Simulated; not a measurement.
# C2H8AsN: shift of H11 from N4 to As3, part 2 of 4

Wanted: the energy profile along the shift of H11 from N4 to As3, from relaxed end points and a band of images. SMILES of the start: CC[AsH]N.

RKS PBE-D4/def2-SVP. Earlier steps stand in the parts before.

### 5 Nudged elastic band

crystal.atoms is end A as relaxed above, and neb.final_atoms is end B, turned to lie on A. With 9 inner images the band has 11 in all. The start path is listed, through a guess of the saddle.

The input, input.yaml:

```yaml
crystal:
  periodic: [false, false, false]
  atoms:
    - { symbol: C, position_ang: [-0.068047, 1.869932, -0.162923] }
    - { symbol: C, position_ang: [-0.562412, 0.425728, -0.128272] }
    - { symbol: As, position_ang: [0.864461, -0.888222, -0.596286] }
    - { symbol: "N", position_ang: [-0.054999, -2.4029, 0.033085] }
    - { symbol: H, position_ang: [-0.891091, 2.585637, 0.042933] }
    - { symbol: H, position_ang: [0.722287, 2.051673, 0.595101] }
    - { symbol: H, position_ang: [0.357572, 2.136421, -1.153292] }
    - { symbol: H, position_ang: [-0.969496, 0.153122, 0.86714] }
    - { symbol: H, position_ang: [-1.373585, 0.252415, -0.865286] }
    - { symbol: H, position_ang: [1.727482, -0.522474, 0.65165] }
    - { symbol: H, position_ang: [0.408395, -3.253821, -0.308626] }
    - { symbol: H, position_ang: [-0.083666, -2.46271, 1.058678] }
basis:
  gaussian: { orbitals: def2-SVP }
hamiltonian:
  xc: pbe
  dispersion: d4
neb:
  order_check: false
  images: 9
  f_tol: 0.05
  max_iterations: 54
  final_atoms:
    - { symbol: C, position_ang: [0.02812896, 1.68034145, -0.3384442] }
    - { symbol: C, position_ang: [-0.69735667, 0.40142415, 0.06966095] }
    - { symbol: As, position_ang: [0.44407692, -1.17586094, 0.12692472] }
    - { symbol: "N", position_ang: [-0.51144527, -2.47530314, 0.72988473] }
    - { symbol: H, position_ang: [-0.67384021, 2.53906059, -0.36105103] }
    - { symbol: H, position_ang: [0.84159743, 1.93778898, 0.37095683] }
    - { symbol: H, position_ang: [0.47901536, 1.59700023, -1.34914316] }
    - { symbol: H, position_ang: [-1.14435623, 0.46793201, 1.08240964] }
    - { symbol: H, position_ang: [-1.52088888, 0.13924702, -0.62530934] }
    - { symbol: H, position_ang: [1.70315654, -0.64293198, 0.87999355] }
    - { symbol: H, position_ang: [1.06543241, -1.18769545, -1.30496093] }
    - { symbol: H, position_ang: [0.06338064, -3.33620192, 0.75298025] }
  initial_path:
    images:
      - { positions_ang: [[-0.068047, 1.869932, -0.162923], [-0.562412, 0.425728, -0.128272], [0.864461, -0.888222, -0.596286], [-0.054999, -2.4029, 0.033085], [-0.891091, 2.585637, 0.042933], [0.722287, 2.051673, 0.595101], [0.357572, 2.136421, -1.153292], [-0.969496, 0.153122, 0.86714], [-1.373585, 0.252415, -0.865286], [1.727482, -0.522474, 0.65165], [0.408395, -3.253821, -0.308626], [-0.083666, -2.46271, 1.058678]] }
      - { positions_ang: [[-0.05545215, 1.84314255, -0.19139498], [-0.56783261, 0.4184039, -0.10676645], [0.85662246, -0.89850739, -0.51744061], [-0.06922511, -2.383465, 0.14509322], [-0.88693541, 2.57213243, -0.01384971], [0.7288105, 2.05336185, 0.55604895], [0.36234469, 2.07395416, -1.19238207], [-0.96711529, 0.19773825, 0.89378354], [-1.3761967, 0.23445439, -0.83187834], [1.68044802, -0.52507357, 0.76252921], [0.34481931, -3.05315441, -0.48548743], [0.0266133, -2.58818618, 1.01564666]] }
      - { positions_ang: [[-0.0428573, 1.8163531, -0.21986696], [-0.57325322, 0.41107981, -0.0852609], [0.84878392, -0.90879279, -0.43859521], [-0.08345123, -2.36402999, 0.25710144], [-0.88277982, 2.55862787, -0.07063242], [0.73533401, 2.0550507, 0.51699691], [0.36711738, 2.01148733, -1.23147213], [-0.96473459, 0.24235451, 0.92042708], [-1.3788084, 0.21649379, -0.79847069], [1.63341404, -0.52767314, 0.87340843], [0.28124361, -2.85248783, -0.66234886], [0.13689259, -2.71366235, 0.97261532]] }
      - { positions_ang: [[-0.03026245, 1.78956365, -0.24833895], [-0.57867382, 0.40375571, -0.06375534], [0.84094538, -0.91907818, -0.35974982], [-0.09767734, -2.34459499, 0.36910967], [-0.87862422, 2.5451233, -0.12741513], [0.74185751, 2.05673955, 0.47794486], [0.37189007, 1.94902049, -1.2705622], [-0.96235388, 0.28697076, 0.94707062], [-1.38142011, 0.19853318, -0.76506303], [1.58638006, -0.53027271, 0.98428764], [0.21766792, -2.65182124, -0.83921029], [0.24717189, -2.83913853, 0.92958397]] }
      - { positions_ang: [[-0.0176676, 1.7627742, -0.27681093], [-0.58409443, 0.39643162, -0.04224979], [0.83310684, -0.92936357, -0.28090443], [-0.11190345, -2.32515999, 0.48111789], [-0.87446863, 2.53161874, -0.18419784], [0.74838101, 2.0584284, 0.43889282], [0.37666277, 1.88655366, -1.30965227], [-0.95997318, 0.33158701, 0.97371416], [-1.38403181, 0.18057257, -0.73165538], [1.53934608, -0.53287228, 1.09516686], [0.15409223, -2.45115466, -1.01607172], [0.35745118, -2.96461471, 0.88655263]] }
      - { positions_ang: [[-0.00507275, 1.73598476, -0.30528291], [-0.58951504, 0.38910752, -0.02074424], [0.8252683, -0.93964896, -0.20205904], [-0.12612957, -2.30572499, 0.59312611], [-0.87031304, 2.51811417, -0.24098055], [0.75490452, 2.06011726, 0.39984077], [0.38143546, 1.82408682, -1.34874233], [-0.95759247, 0.37620327, 1.0003577], [-1.38664351, 0.16261197, -0.69824772], [1.49231209, -0.53547185, 1.20604607], [0.09051653, -2.25048807, -1.19293315], [0.46773048, -3.09009089, 0.84352129]] }
      - { positions_ang: [[0.00156759, 1.7248561, -0.31191517], [-0.61108336, 0.39157085, -0.0026632], [0.74903002, -0.98689136, -0.13626228], [-0.20319271, -2.33964062, 0.62047784], [-0.83101848, 2.52230346, -0.26499465], [0.7722431, 2.0356516, 0.39406398], [0.40095144, 1.7786695, -1.3488225], [-0.99494522, 0.39454901, 1.01676809], [-1.41349259, 0.15793898, -0.68366005], [1.53448098, -0.55696388, 1.14083557], [0.28549971, -2.03792955, -1.2153387], [0.38686051, -3.13931309, 0.82541308]] }
      - { positions_ang: [[0.00820794, 1.71372744, -0.31854743], [-0.63265169, 0.39403417, 0.01541784], [0.67279175, -1.03413375, -0.07046553], [-0.28025585, -2.37355625, 0.64782956], [-0.79172391, 2.52649274, -0.28900874], [0.78958168, 2.01118595, 0.3882872], [0.42046742, 1.73325218, -1.34890266], [-1.03229798, 0.41289476, 1.03317848], [-1.44034166, 0.15326599, -0.66907237], [1.57664987, -0.5784559, 1.07562506], [0.48048289, -1.82537102, -1.23774426], [0.30599054, -3.1885353, 0.80730487]] }
      - { positions_ang: [[0.01484828, 1.70259877, -0.32517969], [-0.65422002, 0.3964975, 0.03349887], [0.59655347, -1.08137615, -0.00466878], [-0.35731899, -2.40747188, 0.67518128], [-0.75242934, 2.53068202, -0.31302284], [0.80692027, 1.98672029, 0.38251041], [0.4399834, 1.68783487, -1.34898283], [-1.06965073, 0.43124051, 1.04958887], [-1.46719073, 0.148593, -0.65448469], [1.61881876, -0.59994793, 1.01041456], [0.67546606, -1.6128125, -1.26014982], [0.22512057, -3.23775751, 0.78919666]] }
      - { positions_ang: [[0.02148862, 1.69147011, -0.33181195], [-0.67578835, 0.39896082, 0.05157991], [0.5203152, -1.12861855, 0.06112797], [-0.43438213, -2.44138751, 0.70253301], [-0.71313478, 2.53487131, -0.33703694], [0.82425885, 1.96225464, 0.37673362], [0.45949938, 1.64241755, -1.34906299], [-1.10700348, 0.44958626, 1.06599925], [-1.49403981, 0.14392001, -0.63989702], [1.66098765, -0.62143995, 0.94520405], [0.87044924, -1.40025397, -1.28255537], [0.1442506, -3.28697972, 0.77108846]] }
      - { positions_ang: [[0.02812896, 1.68034145, -0.3384442], [-0.69735667, 0.40142415, 0.06966095], [0.44407692, -1.17586094, 0.12692472], [-0.51144527, -2.47530314, 0.72988473], [-0.67384021, 2.53906059, -0.36105103], [0.84159743, 1.93778898, 0.37095683], [0.47901536, 1.59700023, -1.34914316], [-1.14435623, 0.46793201, 1.08240964], [-1.52088888, 0.13924702, -0.62530934], [1.70315654, -0.64293198, 0.87999355], [1.06543241, -1.18769545, -1.30496093], [0.06338064, -3.33620192, 0.75298025]] }
```

Started as:

```sh
dft run input.yaml --threads 2 --pin off --max-ram 3072MiB --backend cpu --events-out ev --progress --plain --runs-dir out
```

Output (excerpt; [...] marks lines left out):

```text
Warning: RAYON_NUM_THREADS=2 ignored (pool sized by the plan → 2); use --threads N
[...]
Functional definition: PBE
[...]
1315 factors; their error is unknown
[...]
mean field -64511.33034520 eV, -2370.7476628360 hartree, gradient 2.0e-5 eV, S^2 0.000000; 0 other end points of the search recorded, 0 dependent functions left out
[...]
reference -64511.33038012 eV, -2370.7476641190 hartree; 30, 30 occupied and 84, 84 virtual orbitals, 1315 factors
[...]
Atom 8 at    -1.381851     0.066532    -0.655161 Å, force    -0.003922     0.003135    -0.002406 eV/Å
Atom 9 at     1.747320    -0.412037     1.152188 Å, force     0.019155     0.011045     0.013842 eV/Å
Atom 10 at     0.409053    -2.040273    -1.023893 Å, force    -0.002112     0.010909     0.015942 eV/Å
Atom 11 at     0.245872    -3.259751     0.434361 Å, force     0.009023    -0.002461    -0.001269 eV/Å
Dipole moment:     0.254337     0.371250    -0.266258 e Å
this run last wrote the band of iteration 10 to <dir>
```

It took 3.6 min on 2 threads of Arm Neoverse V1, shared host; peak memory 0.16 GiB.

### 6 What the band shows

Images 0 and 10 are the ends. Energies count from image 0; the path length is the program's own measure over all atoms.

| image | path (Å) | energy (eV) | H11–N4 (Å) | H11–As3 (Å) | band force (eV/Å) |
| --- | --- | --- | --- | --- | --- |
| 0 | 0.000 | 0.0000 | 1.03 | 2.43 | - |
| 1 | 0.487 | 0.0088 | 1.03 | 2.42 | 0.005 |
| 2 | 0.974 | 0.0365 | 1.03 | 2.42 | 0.002 |
| 3 | 1.461 | 0.0687 | 1.03 | 2.41 | 0.007 |
| 4 | 1.948 | 0.1179 | 1.03 | 2.36 | 0.033 |
| 5 | 2.436 | 0.5064 | 1.04 | 2.09 | 0.022 |
| 6 | 2.923 | 2.2629 | 1.31 | 1.72 | 0.026 |
| 7* | 3.410 | 3.6361 | 1.87 | 1.55 | 0.031 |
| 8 | 3.919 | 2.7420 | 2.35 | 1.52 | 0.013 |
| 9 | 4.427 | 2.0181 | 2.73 | 1.54 | 0.005 |
| 10 | 4.936 | 1.9114 | 2.88 | 1.56 | - |

The star marks the climbing image.

image, energy (eV) and a bar:
```
        0      0.000 
        1      0.009 
        2      0.036 
        3      0.069 #
        4      0.118 #
        5      0.506 ####
        6      2.263 ###################
        7      3.636 ##############################
        8      2.742 #######################
        9      2.018 #################
       10      1.911 ################
```

How the highest energy settled:

```csv
iteration,highest image above image 0 (eV),largest band force (eV/Å)
1,4.3068,16.702
2,3.5911,3.389
3,3.4598,5.522
4,3.4642,1.996
5,3.6387,3.027
6,3.6114,0.543
7,3.6405,0.274
8,3.6373,0.078
9,3.6367,0.055
10,3.6361,0.033
```

Positions of all images (Å):

```xyz
12
image=0 dE=0.0000
C    -0.068    1.870   -0.163
C    -0.562    0.426   -0.128
As    0.864   -0.888   -0.596
N    -0.055   -2.403    0.033
H    -0.891    2.586    0.043
H     0.722    2.052    0.595
H     0.358    2.136   -1.153
H    -0.969    0.153    0.867
H    -1.374    0.252   -0.865
H     1.727   -0.522    0.652
H     0.408   -3.254   -0.309
H    -0.084   -2.463    1.059
12
image=1 dE=0.0088
C    -0.079    1.897   -0.218
C    -0.536    0.449   -0.053
As    0.912   -0.859   -0.471
N    -0.056   -2.407   -0.010
H    -0.914    2.608   -0.050
H     0.726    2.162    0.500
H     0.315    2.088   -1.238
H    -0.920    0.249    0.968
H    -1.353    0.196   -0.760
H     1.668   -0.605    0.866
H     0.351   -3.215   -0.496
H    -0.037   -2.618    0.995
12
image=2 dE=0.0365
C    -0.082    1.914   -0.260
C    -0.524    0.473   -0.014
As    0.941   -0.843   -0.356
N    -0.061   -2.403    0.027
H    -0.927    2.624   -0.143
H     0.712    2.232    0.448
H     0.321    2.048   -1.286
H    -0.918    0.321    1.011
H    -1.328    0.168   -0.716
H     1.587   -0.673    1.044
H     0.185   -3.119   -0.667
H     0.173   -2.798    0.946
12
image=3 dE=0.0687
C    -0.079    1.914   -0.298
C    -0.512    0.483    0.012
As    0.976   -0.829   -0.240
N    -0.067   -2.390    0.093
H    -0.927    2.625   -0.215
H     0.713    2.268    0.394
H     0.325    2.001   -1.329
H    -0.922    0.372    1.036
H    -1.300    0.134   -0.688
H     1.508   -0.711    1.208
H    -0.023   -2.964   -0.761
H     0.384   -2.958    0.822
12
image=4 dE=0.1179
C    -0.070    1.878   -0.338
C    -0.521    0.472    0.045
As    1.008   -0.803   -0.104
N    -0.066   -2.367    0.159
H    -0.898    2.614   -0.284
H     0.739    2.239    0.331
H     0.332    1.896   -1.372
H    -0.958    0.413    1.062
H    -1.288    0.077   -0.654
H     1.475   -0.650    1.363
H    -0.170   -2.727   -0.803
H     0.494   -3.096    0.628
12
image=5 dE=0.5064
C    -0.062    1.815   -0.350
C    -0.571    0.441    0.068
As    0.970   -0.807   -0.021
N    -0.136   -2.368    0.220
H    -0.853    2.588   -0.308
H     0.767    2.142    0.312
H     0.341    1.790   -1.385
H    -1.035    0.427    1.075
H    -1.334    0.041   -0.636
H     1.625   -0.454    1.331
H    -0.026   -2.471   -0.812
H     0.391   -3.199    0.540
12
image=6 dE=2.2629
C    -0.040    1.785   -0.353
C    -0.596    0.425    0.061
As    0.850   -0.901    0.056
N    -0.270   -2.407    0.370
H    -0.821    2.568   -0.304
H     0.789    2.100    0.314
H     0.359    1.771   -1.389
H    -1.054    0.432    1.068
H    -1.373    0.054   -0.642
H     1.728   -0.401    1.217
H     0.202   -2.218   -0.835
H     0.302   -3.263    0.471
12
image=7 dE=3.6361
C    -0.022    1.779   -0.352
C    -0.595    0.421    0.040
As    0.707   -1.032    0.114
N    -0.359   -2.436    0.632
H    -0.802    2.566   -0.302
H     0.801    2.090    0.325
H     0.379    1.774   -1.385
H    -1.051    0.427    1.054
H    -1.382    0.067   -0.655
H     1.747   -0.412    1.152
H     0.409   -2.040   -1.024
H     0.246   -3.260    0.434
12
image=8 dE=2.7420
C    -0.004    1.767   -0.345
C    -0.610    0.417    0.033
As    0.541   -1.149    0.188
N    -0.396   -2.464    0.820
H    -0.781    2.560   -0.300
H     0.811    2.074    0.342
H     0.404    1.771   -1.376
H    -1.072    0.437    1.044
H    -1.399    0.088   -0.669
H     1.749   -0.467    1.014
H     0.680   -1.820   -1.167
H     0.155   -3.269    0.452
12
image=9 dE=2.0181
C     0.010    1.732   -0.333
C    -0.652    0.406    0.038
As    0.472   -1.187    0.175
N    -0.430   -2.463    0.905
H    -0.743    2.548   -0.302
H     0.821    2.017    0.368
H     0.436    1.726   -1.357
H    -1.128    0.448    1.040
H    -1.447    0.119   -0.678
H     1.742   -0.554    0.856
H     0.949   -1.523   -1.249
H     0.046   -3.323    0.571
12
image=10 dE=1.9114
C     0.028    1.680   -0.338
C    -0.697    0.401    0.070
As    0.444   -1.176    0.127
N    -0.511   -2.475    0.730
H    -0.674    2.539   -0.361
H     0.842    1.938    0.371
H     0.479    1.597   -1.349
H    -1.144    0.468    1.082
H    -1.521    0.139   -0.625
H     1.703   -0.643    0.880
H     1.065   -1.188   -1.305
H     0.063   -3.336    0.753
```

### 7 Frequencies at the highest image

The geometry is the highest inner image of the first converged band.

The input, input.yaml:

```yaml
crystal:
  periodic: [false, false, false]
  atoms:
    - { symbol: C, position_ang: [-0.022014, 1.779376, -0.351719] }
    - { symbol: C, position_ang: [-0.595403, 0.421364, 0.040377] }
    - { symbol: As, position_ang: [0.706682, -1.032097, 0.114129] }
    - { symbol: "N", position_ang: [-0.358755, -2.435983, 0.632081] }
    - { symbol: H, position_ang: [-0.802419, 2.565998, -0.301967] }
    - { symbol: H, position_ang: [0.800657, 2.090287, 0.324928] }
    - { symbol: H, position_ang: [0.379196, 1.774035, -1.385453] }
    - { symbol: H, position_ang: [-1.051438, 0.427351, 1.054032] }
    - { symbol: H, position_ang: [-1.381851, 0.066532, -0.655161] }
    - { symbol: H, position_ang: [1.74732, -0.412037, 1.152188] }
    - { symbol: H, position_ang: [0.409053, -2.040273, -1.023893] }
    - { symbol: H, position_ang: [0.245872, -3.259751, 0.434361] }
basis:
  gaussian: { orbitals: def2-SVP }
hamiltonian:
  xc: pbe
  dispersion: d4
phonons: {}
```

Started as:

```sh
dft run input.yaml --threads 2 --pin off --max-ram 3072MiB --backend cpu --events-out ev --progress --plain --runs-dir out
```

Output (excerpt; [...] marks lines left out):

```text
Warning: RAYON_NUM_THREADS=2 ignored (pool sized by the plan → 2); use --threads N
[...]
[... 1 set-up line as earlier in the session ...]
[...]
1315 factors; their error is unknown
[...]
mean field -64507.68917004 eV, -2370.6138521168 hartree, gradient 4.1e-5 eV, S^2 0.000000; 0 other end points of the search recorded, 0 dependent functions left out
[...]
reference -64507.68920514 eV, -2370.6138534069 hartree; 30, 30 occupied and 84, 84 virtual orbitals, 1315 factors
[...]
1315 factors; their error is unknown
[...]
WARN: phonons: modes at or below zero, which the zero-point energy, F, S and C_V leave out: 1, the lowest at -1083.34 cm⁻¹. A minimum has none, and a first-order saddle one
[...]
Atom 9 at     1.747320    -0.412037     1.152188 Å, force     0.019203     0.011032     0.013846 eV/Å
Atom 10 at     0.409053    -2.040273    -1.023893 Å, force    -0.002095     0.010938     0.015956 eV/Å
Atom 11 at     0.245872    -3.259751     0.434361 Å, force     0.009006    -0.002484    -0.001279 eV/Å
Dipole moment:     0.254338     0.371249    -0.266258 e Å
Vibrations: -1083.34 56.70 146.29 211.90 295.91 379.48 553.69 578.85 652.09 704.40 747.28 852.11 950.31 973.61 1026.16 1065.70 1193.22 1207.06 1346.71 1385.29 1420.84 1423.41 1768.18 2071.23 2972.32 2989.60 3050.22 3059.14 3067.94 3316.23 cm⁻¹, zero-point energy 2.446573 eV
```

Wall time 100 s (2 threads of Arm Neoverse V1, shared host); peak memory 0.15 GiB.

Of 30 modes, 1 is imaginary by more than 30 cm⁻¹ (1083i cm⁻¹).

### 8 Another band, settings changed

crystal.atoms is end A as relaxed above, and neb.final_atoms is end B, turned to lie on A. With 9 inner images the band has 11 in all.

The input, input.yaml:

```yaml
crystal:
  periodic: [false, false, false]
  atoms:
    - { symbol: C, position_ang: [-0.068047, 1.869932, -0.162923] }
    - { symbol: C, position_ang: [-0.562412, 0.425728, -0.128272] }
    - { symbol: As, position_ang: [0.864461, -0.888222, -0.596286] }
    - { symbol: "N", position_ang: [-0.054999, -2.4029, 0.033085] }
    - { symbol: H, position_ang: [-0.891091, 2.585637, 0.042933] }
    - { symbol: H, position_ang: [0.722287, 2.051673, 0.595101] }
    - { symbol: H, position_ang: [0.357572, 2.136421, -1.153292] }
    - { symbol: H, position_ang: [-0.969496, 0.153122, 0.86714] }
    - { symbol: H, position_ang: [-1.373585, 0.252415, -0.865286] }
    - { symbol: H, position_ang: [1.727482, -0.522474, 0.65165] }
    - { symbol: H, position_ang: [0.408395, -3.253821, -0.308626] }
    - { symbol: H, position_ang: [-0.083666, -2.46271, 1.058678] }
basis:
  gaussian: { orbitals: def2-SVP }
hamiltonian:
  xc: pbe
  dispersion: d4
neb:
  order_check: false
  images: 9
  f_tol: 0.05
  max_iterations: 60
  initial_path: linear
  final_atoms:
    - { symbol: C, position_ang: [0.02812896, 1.68034145, -0.3384442] }
    - { symbol: C, position_ang: [-0.69735667, 0.40142415, 0.06966095] }
    - { symbol: As, position_ang: [0.44407692, -1.17586094, 0.12692472] }
    - { symbol: "N", position_ang: [-0.51144527, -2.47530314, 0.72988473] }
    - { symbol: H, position_ang: [-0.67384021, 2.53906059, -0.36105103] }
    - { symbol: H, position_ang: [0.84159743, 1.93778898, 0.37095683] }
    - { symbol: H, position_ang: [0.47901536, 1.59700023, -1.34914316] }
    - { symbol: H, position_ang: [-1.14435623, 0.46793201, 1.08240964] }
    - { symbol: H, position_ang: [-1.52088888, 0.13924702, -0.62530934] }
    - { symbol: H, position_ang: [1.70315654, -0.64293198, 0.87999355] }
    - { symbol: H, position_ang: [1.06543241, -1.18769545, -1.30496093] }
    - { symbol: H, position_ang: [0.06338064, -3.33620192, 0.75298025] }
```

Started as:

```sh
dft run input.yaml --threads 2 --pin off --max-ram 3072MiB --backend cpu --events-out ev --progress --plain --runs-dir out
```

Output (excerpt; [...] marks lines left out):

```text
Warning: RAYON_NUM_THREADS=2 ignored (pool sized by the plan → 2); use --threads N
[...]
[... 1 set-up line as earlier in the session ...]
[...]
1315 factors; their error is unknown
[...]
mean field -64511.33034520 eV, -2370.7476628360 hartree, gradient 2.0e-5 eV, S^2 0.000000; 0 other end points of the search recorded, 0 dependent functions left out
[...]
reference -64511.33038012 eV, -2370.7476641190 hartree; 30, 30 occupied and 84, 84 virtual orbitals, 1315 factors
[...]
Atom 8 at    -1.501973     0.348070    -0.862199 Å, force    -0.003212     0.005151     0.003046 eV/Å
Atom 9 at     1.669185    -0.565042     0.593202 Å, force     0.008414    -0.007009    -0.000669 eV/Å
Atom 10 at     1.095926    -2.469594    -0.847793 Å, force    -0.007805    -0.004465     0.004783 eV/Å
Atom 11 at    -0.255969    -2.743014     1.347615 Å, force    -0.003304    -0.002747    -0.001430 eV/Å
Dipole moment:     0.091484     0.553642     0.103901 e Å
this run last wrote the band of iteration 15 to <dir>
```

Wall time 5.2 min (2 threads of Arm Neoverse V1, shared host); peak memory 0.16 GiB.

### 9 Images and barrier

Images 0 and 10 are the ends. Energies count from image 0; the path length is the program's own measure over all atoms.

| image | path (Å) | energy (eV) | H11–N4 (Å) | H11–As3 (Å) | band force (eV/Å) |
| --- | --- | --- | --- | --- | --- |
| 0 | 0.000 | 0.0000 | 1.03 | 2.43 | - |
| 1 | 0.466 | 0.0419 | 1.03 | 2.37 | 0.011 |
| 2 | 0.931 | 0.4379 | 1.04 | 2.08 | 0.018 |
| 3 | 1.397 | 2.2626 | 1.27 | 1.75 | 0.020 |
| 4* | 1.862 | 3.4664 | 1.74 | 1.58 | 0.010 |
| 5 | 2.432 | 2.6528 | 2.19 | 1.52 | 0.021 |
| 6 | 3.002 | 2.0235 | 2.52 | 1.52 | 0.024 |
| 7 | 3.572 | 1.9340 | 2.60 | 1.52 | 0.011 |
| 8 | 4.143 | 1.9398 | 2.62 | 1.52 | 0.021 |
| 9 | 4.713 | 1.9834 | 2.81 | 1.56 | 0.042 |
| 10 | 5.283 | 1.9114 | 2.88 | 1.56 | - |

The star marks the climbing image.

image, energy (eV) and a bar:
```
        0      0.000 
        1      0.042 
        2      0.438 ####
        3      2.263 ####################
        4      3.466 ##############################
        5      2.653 #######################
        6      2.024 ##################
        7      1.934 #################
        8      1.940 #################
        9      1.983 #################
       10      1.911 #################
```

[end of part 2 of 4]
